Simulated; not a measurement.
# Ge6MoW2: a trial structure relaxed

The task: take a trial cell of Ge6MoW2 to zero force and stress.

Program: an electronic-structure code. Level of theory: DFT PBE, scalar-relativistic, plane waves, PAW. These are calculated values, not measurements.

1 further run of the same task is left out (it didn't finish).

### 1 Starting point

The structure is orthorhombic, space group Fmmm (No. 69). The conventional cell has a = 5.048 Å, b = 8.808 Å, c = 15.145 Å, α = 90.00°, β = 90.00°, γ = 90.00°. Around Ge (site symmetry m) lie 5 Ge at 2.92 to 2.94 Å and 1 Mo at 2.92 Å and 4 W at 2.92 to 2.94 Å. Around Ge (site symmetry m2m) lie 5 Ge at 2.92 to 2.94 Å and 3 Mo at 2.92 to 2.94 Å and 2 W at 2.92 Å. Around Mo (site symmetry mmm) lie 10 Ge at 2.92 to 2.94 Å. W (site symmetry mm2) has 10 Ge at 2.92 to 2.94 Å as nearest neighbours.

As a file:

```cif
data_structure
_symmetry_space_group_name_H-M 'Fmmm'
_symmetry_Int_Tables_number 69
_cell_length_a 5.0483
_cell_length_b 8.8080
_cell_length_c 15.1448
_cell_angle_alpha 90.000
_cell_angle_beta 90.000
_cell_angle_gamma 90.000
_cell_volume 673.41
loop_
_atom_site_label
_atom_site_type_symbol
_atom_site_symmetry_multiplicity
_atom_site_Wyckoff_symbol
_atom_site_fract_x
_atom_site_fract_y
_atom_site_fract_z
_atom_site_occupancy
Ge1 Ge 16 m 0.50000 0.83330 0.83333 1
Ge2 Ge 8 h 0.00000 0.83330 0.00000 1
Mo1 Mo 4 b 0.50000 0.00000 0.00000 1
W1 W 8 i 0.00000 0.00000 0.83333 1
```

The start is an ordering of an alloy on its end members' structure types: elements ordered on the sites of the Ge2W type, Mo/W on W (Fmmm, No. 69).

### 2 Probe: one point on a coarse mesh

Input file input.yaml:

```yaml
crystal:
  lattice:
    - [0.0, 4.40400483, 7.57237564]
    - [2.52412521, 0.0, 7.57237564]
    - [2.52412521, 4.40400483, 0.0]
  atoms:
    - { symbol: Ge, position: [0.16663333, 0.50003334, 0.49996666] }
    - { symbol: Ge, position: [0.49996666, 0.83336667, 0.16663333] }
    - { symbol: Ge, position: [0.83329999, 0.16670001, 0.83329999] }
    - { symbol: Ge, position: [0.50003334, 0.16663333, 0.83336667] }
    - { symbol: Ge, position: [0.83336667, 0.49996666, 0.50003334] }
    - { symbol: Ge, position: [0.16670001, 0.83329999, 0.16670001] }
    - { symbol: Mo, position: [0.5, 0.5, 0.5] }
    - { symbol: W, position: [0.83333333, 0.83333333, 0.16666667] }
    - { symbol: W, position: [0.16666667, 0.16666667, 0.83333333] }
basis:
  ecutwfc: 420
kpoints:
  mp_grid: { grid: [4, 4, 4] }
hamiltonian:
  xc: pbe
scf:
  occupations: { method: gaussian, width: 0.1 }
  lower_state_search: "off"
output:
  forces: true
  stress: true
  eigenvalues: true
```

Launch:

```
dft run input.yaml --threads 1 --pin off --max-ram 2560MiB --backend cpu --events-out ev --progress --plain --runs-dir out
```

Log, cut to the lines that bear on the results:

```text
Warning: RAYON_NUM_THREADS=1 ignored (pool sized by the plan → 1); use --threads N
[...]
Pseudopotentials: kind: paw
Pseudopotential: Ge, paw, valence charge 14, recommended cutoff 420 eV (normal), Ge.paw
Pseudopotential: Mo, paw, valence charge 14, recommended cutoff 420 eV (normal), Mo.paw
Pseudopotential: W, paw, valence charge 14, recommended cutoff 420 eV (normal), W.paw
Functional definition: PBE
[...]
Crystal: 9 atoms, lattice volume = 168.353 Å³
Basis set: ecut = 420 eV, 3347 PW (Γ), exchange–correlation on 120×108×72 points (8 copies of the dense FFT grid, shifted against one another)
Bands: 76, of which v1, the nominal top of the filled ones, is band 63 counted from 1 (62 counted from 0)
[...]
Entropy (-TS):   -0.015992 eV (-1.777 meV/atom)
Fermi energy:    13.333424 eV
[...]
--- Forces (eV/Å), atoms counted from 1 ---
  atom   1  Ge     0.00000000     0.76847712    -0.02560787
  atom   2  Ge     0.00000000     0.76847712     0.02560787
  atom   3  Ge     0.00000000     0.78011588     0.00000000
  atom   4  Ge     0.00000000    -0.76847712    -0.02560787
  atom   5  Ge     0.00000000    -0.76847712     0.02560787
  atom   6  Ge     0.00000000    -0.78011588     0.00000000
  atom   7  Mo     0.00000000     0.00000000     0.00000000
  atom   8  W      0.00000000     0.00000000     0.03876944
[...]
--- Stress (GPa, compression-positive) ---
      -20.810754       0.000000       0.000000
        0.000000     -22.702180       0.000000
        0.000000       0.000000     -20.077986
  P = ⅓ Tr σ = -21.1970 GPa (-211.970 kbar)
--- Band table (eV; the first three rows and the last of 18) ---
[...]
```

It took 18 s on 1 thread of Intel Xeon at 2.70GHz, shared host; peak memory 0.6 GiB.

From the probe: pressure -21.2 GPa, largest force 0.78 eV/Å, gap on this mesh none (metal). A guess like this is first relaxed loosely on the coarse mesh.

(Part 1 of 3 ends here.)
